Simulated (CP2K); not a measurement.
# C2H4BBrO (SMILES BrB1CCO1) at GFN1-xTB

What is the vertical singlet–triplet gap of C2H4BBrO at GFN1-xTB? 

The results are computed with CP2K 2026.2.

3 further runs of the same task are left out: 1 that didn't finish, 2 set aside as unsound or not needed.

### 1 The molecule

C2H4BBrO: 9 atoms, total charge 0, spin state singlet. As SMILES, `BrB1CCO1`. Geometry: relaxed at GFN2-xTB.

Bond lengths: Br1–B2 1.864 Å, B2–C3 1.589 Å, C3–C4 1.543 Å, B2–O5 1.358 Å, C4–O5 1.437 Å, C3–H6 1.088 Å, C3–H7 1.088 Å, C4–H8 1.090 Å, C4–H9 1.090 Å. Some angles: Br1–B2–C3 139.2°, Br1–B2–O5 126.2°, C3–B2–O5 94.7°, B2–C3–C4 79.8°, C3–C4–O5 93.5°, B2–O5–C4 91.9°, B2–C3–H6 119.3°, B2–C3–H7 119.2°, C4–C3–H6 113.9°, C4–C3–H7 113.9°.

### 2 Energy and gradient at GFN1-xTB

Contents of calc.inp:

```
&GLOBAL
  PROJECT_NAME calc
  RUN_TYPE ENERGY_FORCE
  PRINT_LEVEL MEDIUM
&END

&FORCE_EVAL
  METHOD QS
  &DFT
    CHARGE 0
    MULTIPLICITY 1
    &QS
      METHOD XTB
      EPS_DEFAULT 1.0E-10
      &XTB
        GFN_TYPE 1
        CHECK_ATOMIC_CHARGES F
      &END
    &END
    &POISSON
      PERIODIC NONE
      POISSON_SOLVER ANALYTIC
    &END
    &SCF
      SCF_GUESS ATOMIC
      EPS_SCF 1.0E-06
      MAX_SCF 30
      &OT ON
        MINIMIZER DIIS
        PRECONDITIONER FULL_SINGLE_INVERSE
      &END
      &OUTER_SCF
        EPS_SCF 1.0E-06
        MAX_SCF 10
      &END
    &END
    &PRINT
      &MOMENTS
        PERIODIC F
        REFERENCE COM
        MAX_MOMENT 1
      &END
      &MO_CUBES
        NLUMO 1
        NHOMO -1
        WRITE_CUBE F
      &END
      &HIRSHFELD OFF
      &END
    &END
  &END
  &SUBSYS
    &CELL
      ABC [angstrom] 15.3 16 15
      PERIODIC NONE
    &END
    &COORD
      Br     6.005560    10.023760     8.334510
      B      7.014980     8.583340     7.716050
      C      8.326130     7.777040     8.109620
      C      7.910000     7.014100     6.834790
      O      6.751890     7.835290     6.613780
      H      9.294440     8.266780     8.034560
      H      8.323340     7.166430     9.009590
      H      8.594270     7.095940     5.990410
      H      7.611290     5.976240     6.981170
    &END
  &END
  &PRINT
    &FORCES ON
    &END
  &END
&END
```

On the command line:

```sh
$ OMP_NUM_THREADS=1 cp2k.psmp -i calc.inp > calc.out 2>&1
```

Output, shortened:

```text
CP2K| version string:                                       CP2K version 2026.2
[...]
 GLOBAL| Method name                                                        CP2K
[...]
 GLOBAL| Run type                                                   ENERGY_FORCE
[...]
                             - Atoms:                                          9
[...]
                             - Spherical basis functions:                     33
[...]
 Number of electrons:                                                         28
[...]
     1 OT DIIS     0.80E-01    0.0     0.11994029       -16.2787748290 -1.63E+01
[...]
    15 OT DIIS     0.80E-01    0.0     0.00000062       -16.4246196557 -5.75E-11
  *** SCF run converged in    15 steps ***
[...]
 TB_DIPOLE| Moment [Debye]          1.74245044      -0.72308372       0.91077515
 TB_DIPOLE| Derivative [a.u.]       0.00000000       0.00000000       0.00000000
[...]
 ENERGY| Total FORCE_EVAL ( QS ) energy [hartree]            -16.424619655688343
 FORCES| Atomic forces [hartree/bohr]
 FORCES|   Atom     x               y               z               |f|
 FORCES|      1 -2.10176062E-02  3.09595290E-02  1.39798807E-02   3.99458292E-02
 FORCES|      2  2.42419435E-02 -2.11299914E-02  3.44290426E-04   3.21600201E-02
 FORCES|      3  1.11693937E-03 -6.04889059E-04  1.94916431E-04   1.28508239E-03
 FORCES|      4  1.03959643E-03 -1.12098170E-03 -1.15623310E-04   1.53320888E-03
 FORCES|      5 -7.10113043E-03 -6.58070551E-03 -1.45583298E-02   1.74836124E-02
 FORCES|      6  4.54312675E-04  1.71201468E-03 -2.88965697E-04   1.79468534E-03
 FORCES|      7 -1.16108944E-03 -2.11271656E-04  1.40292928E-03   1.83329620E-03
 FORCES|      8  2.56284468E-03  4.34152605E-05 -1.83437502E-03   3.15198183E-03
 FORCES|      9 -1.35810589E-04 -3.06711963E-03  8.75276940E-04   3.19245628E-03
 FORCES| Sum     2.55492242E-16 -1.34441069E-16  4.33680869E-17
 FORCES| Total atomic force                                       2.91944306E-16
[...]
```

It took 1.6 s on 1 thread of Intel Xeon Platinum 8259CL at 2.50GHz (Skylake/Cascade Lake), shared host; peak memory 0.2 GiB.

### 3 The triplet, same level

Contents of run.inp:

```
&GLOBAL
    PROJECT run
    RUN_TYPE ENERGY_FORCE
    PRINT_LEVEL MEDIUM
&END GLOBAL
&FORCE_EVAL
    METHOD QS
    &DFT
        MULTIPLICITY 3
        UNRESTRICTED_KOHN_SHAM T
        &QS
            METHOD XTB
            EPS_DEFAULT 1.0E-10
            &XTB
                GFN_TYPE 1
                CHECK_ATOMIC_CHARGES F
            &END XTB
        &END QS
        &POISSON
            PERIODIC NONE
            POISSON_SOLVER ANALYTIC
        &END POISSON
        &SCF
            SCF_GUESS ATOMIC
            EPS_SCF 1.0E-06
            MAX_SCF 30
            &OT
                MINIMIZER DIIS
                PRECONDITIONER FULL_ALL
            &END OT
            &OUTER_SCF
                EPS_SCF 1.0E-06
                MAX_SCF 8
            &END OUTER_SCF
        &END SCF
        &PRINT
            &MOMENTS
                PERIODIC F
                REFERENCE COM
                MAX_MOMENT 1
            &END MOMENTS
            &MO_CUBES
                NLUMO 1
                NHOMO -1
                WRITE_CUBE F
            &END MO_CUBES
            &HIRSHFELD OFF
            &END HIRSHFELD
        &END PRINT
    &END DFT
    &SUBSYS
        &CELL
            ABC 15.3 16 15
            PERIODIC NONE
        &END CELL
        &COORD
            Br     6.005560    10.023760     8.334510
            B      7.014980     8.583340     7.716050
            C      8.326130     7.777040     8.109620
            C      7.910000     7.014100     6.834790
            O      6.751890     7.835290     6.613780
            H      9.294440     8.266780     8.034560
            H      8.323340     7.166430     9.009590
            H      8.594270     7.095940     5.990410
            H      7.611290     5.976240     6.981170
        &END COORD
    &END SUBSYS
    &PRINT
        &FORCES ON
        &END FORCES
    &END PRINT
&END FORCE_EVAL
```

On the command line:

```sh
$ OMP_NUM_THREADS=1 cp2k.psmp run.inp > run.out
```

Output, shortened:

```text
CP2K| version string:                                       CP2K version 2026.2
[...]
 GLOBAL| Method name                                                        CP2K
[...]
 GLOBAL| Run type                                                   ENERGY_FORCE
[...]
                             - Atoms:                                          9
[...]
                             - Spherical basis functions:                     33
[...]
 Number of electrons:                                                         15
[...]
     1 OT DIIS     0.15E+00    0.0     0.05206851       -16.0465350456 -1.60E+01
[...]
    20 OT DIIS     0.15E+00    0.0     0.00000085       -16.2139316982 -2.12E-10
  *** SCF run converged in    20 steps ***
[...]
 TB_DIPOLE| Moment [Debye]          2.13657329      -0.73168211       1.29196297
 TB_DIPOLE| Derivative [a.u.]       0.00000000       0.00000000       0.00000000
[...]
 ENERGY| Total FORCE_EVAL ( QS ) energy [hartree]            -16.213931698411415
 FORCES| Atomic forces [hartree/bohr]
 FORCES|   Atom     x               y               z               |f|
 FORCES|      1 -1.40678759E-02  3.01702384E-02  1.99501670E-02   3.88092461E-02
 FORCES|      2  8.14516282E-04  2.95195308E-02  3.41229017E-02   4.51269161E-02
 FORCES|      3  1.99825000E-02 -2.21297083E-02 -5.26252791E-03   3.02773595E-02
 FORCES|      4 -3.18590487E-03  5.12429005E-03  2.65696821E-03   6.59301285E-03
 FORCES|      5 -3.83168991E-03 -4.64343344E-02 -5.61161475E-02   7.29373106E-02
 FORCES|      6  5.63663185E-04  6.32836735E-03 -5.22876263E-04   6.37489993E-03
 FORCES|      7 -4.42194107E-03  5.78968713E-04  4.58404211E-03   6.39548354E-03
 FORCES|      8  3.78319066E-03  3.75140885E-04 -1.42541461E-03   4.06018091E-03
 FORCES|      9  3.63541627E-04 -3.53249354E-03  2.01288730E-03   4.08195889E-03
 FORCES| Sum     4.82307336E-16 -4.08093698E-16 -7.54604712E-17
 FORCES| Total atomic force                                       6.36282261E-16
[...]
```

Wall time 1.9 s (1 thread of Intel Xeon Platinum 8259CL at 2.50GHz (Skylake/Cascade Lake), shared host); peak memory 0.2 GiB.

### 4 What came out

At GFN1-xTB:

| quantity | value |
| --- | --- |
| singlet: total energy | -16.42462 Eh |
| singlet: dipole moment (from atomic charges alone) | 2.09 D |
| singlet: HOMO energy | -11.68 eV |
| singlet: dispersion energy | -7.56 kJ/mol |
| singlet: largest force on an atom | 2.054 eV/Å |
| triplet: total energy | -16.21393 Eh |
| triplet: dipole moment (from atomic charges alone) | 2.60 D |
| triplet: HOMO energy (highest over α and β) | -5.83 eV |
| triplet: dispersion energy | -7.56 kJ/mol |
| triplet: largest force on an atom | 3.751 eV/Å |
| vertical energy of the triplet above the singlet | 5.733 eV |

**Reading.** The method runs without spin polarisation, so open shells lack the exchange term that lowers high spin: such gaps come out too high and can have the wrong sign. The largest force (singlet) is 2.05 eV/Å: the shape isn't a stationary point for this species at this level. At this shape the triplet lies 5.73 eV (132 kcal/mol) above the singlet. The dipole (singlet) comes from point charges on the atoms alone, without atomic dipoles, so it is partial. The dipole (triplet) comes from point charges on the atoms alone, without atomic dipoles, so it is partial.
